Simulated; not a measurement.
# CuF2: the cost of one run

Method: DFT PBE+U (U_eff = 4 eV on Cu 3d), scalar-relativistic, plane waves, PAW.

The runs add the D3(BJ) dispersion term to the functional named.

## Step 1: The structure to begin with

It takes space group P2_1/c (No. 14, monoclinic). The conventional cell has a = 3.389 Å, b = 4.543 Å, c = 5.357 Å, α = 90.00°, β = 120.23°, γ = 90.00°. Around Cu (site symmetry -1) lie 4 F at 1.93 to 1.95 Å. Around F (site symmetry 1) lie 2 Cu at 1.93 to 1.95 Å.

Structure file:

```cif
data_structure
_symmetry_space_group_name_H-M 'P 1'
_symmetry_Int_Tables_number 1
_cell_length_a 3.3891
_cell_length_b 4.5432
_cell_length_c 5.3574
_cell_angle_alpha 90.000
_cell_angle_beta 120.227
_cell_angle_gamma 90.000
_cell_volume 71.27
loop_
_atom_site_label
_atom_site_type_symbol
_atom_site_fract_x
_atom_site_fract_y
_atom_site_fract_z
_atom_site_occupancy
Cu1 Cu 0.00000 0.00000 0.00000 1
Cu2 Cu 0.00000 0.50000 0.50000 1
F1 F 0.25615 0.30374 0.29057 1
F2 F 0.74385 0.80374 0.20943 1
F3 F 0.74385 0.69626 0.70943 1
F4 F 0.25615 0.19626 0.79057 1
```

This cell comes from an earlier session at PBE+U (U_eff = 4 eV on Cu 3d): 11.879 Å³/atom at 0.07 GPa, on a 8×4×4 mesh.

## Step 2: Coarse mesh, to find the state of the open shells

input.yaml

```yaml
crystal:
  lattice:
    - [3.3886729283, 0.0, 0.0539243489]
    - [0.0, 4.5432063364, 0.0]
    - [-2.7703347919, 0.0, 4.5854783894]
  atoms:
    - { symbol: Cu, position: [0.0, 0.0, 0.0], spin: 1.0 }
    - { symbol: Cu, position: [0.0, 0.5, 0.5], spin: -1.0 }
    - { symbol: F, position: [0.2561458217, 0.3037419772, 0.2905698264] }
    - { symbol: F, position: [0.7438541783, 0.8037419772, 0.2094301736] }
    - { symbol: F, position: [0.7438541783, 0.6962580228, 0.7094301736] }
    - { symbol: F, position: [0.2561458217, 0.1962580228, 0.7905698264] }
basis:
  ecutwfc: 420
  ecutrho_ratio: 4
kpoints:
  mp_grid: { grid: [5, 3, 3] }
hamiltonian:
  xc: pbe
  hubbard: { sites: [{ species: Cu, l: d, u_eff: 4.0 }] }
  dispersion: d3bj
scf:
  occupations: { method: gaussian, width: 0.05 }
output:
  forces: true
  stress: true
  eigenvalues: true
  populations: true
  hubbard: { sites: [{ species: Cu, l: d }] }
magnetization:
  spin_polarized: true
```

Started as:

```
dft run input.yaml --threads 8 --pin off --max-ram 22528MiB --backend cpu --events-out ev --progress --plain --runs-dir out
```

**Question.** How long does this run take on 8 threads of Intel Xeon 6975P-C (Granite Rapids), shared host, and how much memory does it need?

About 1.9 s, with a peak of 0.57 GiB.
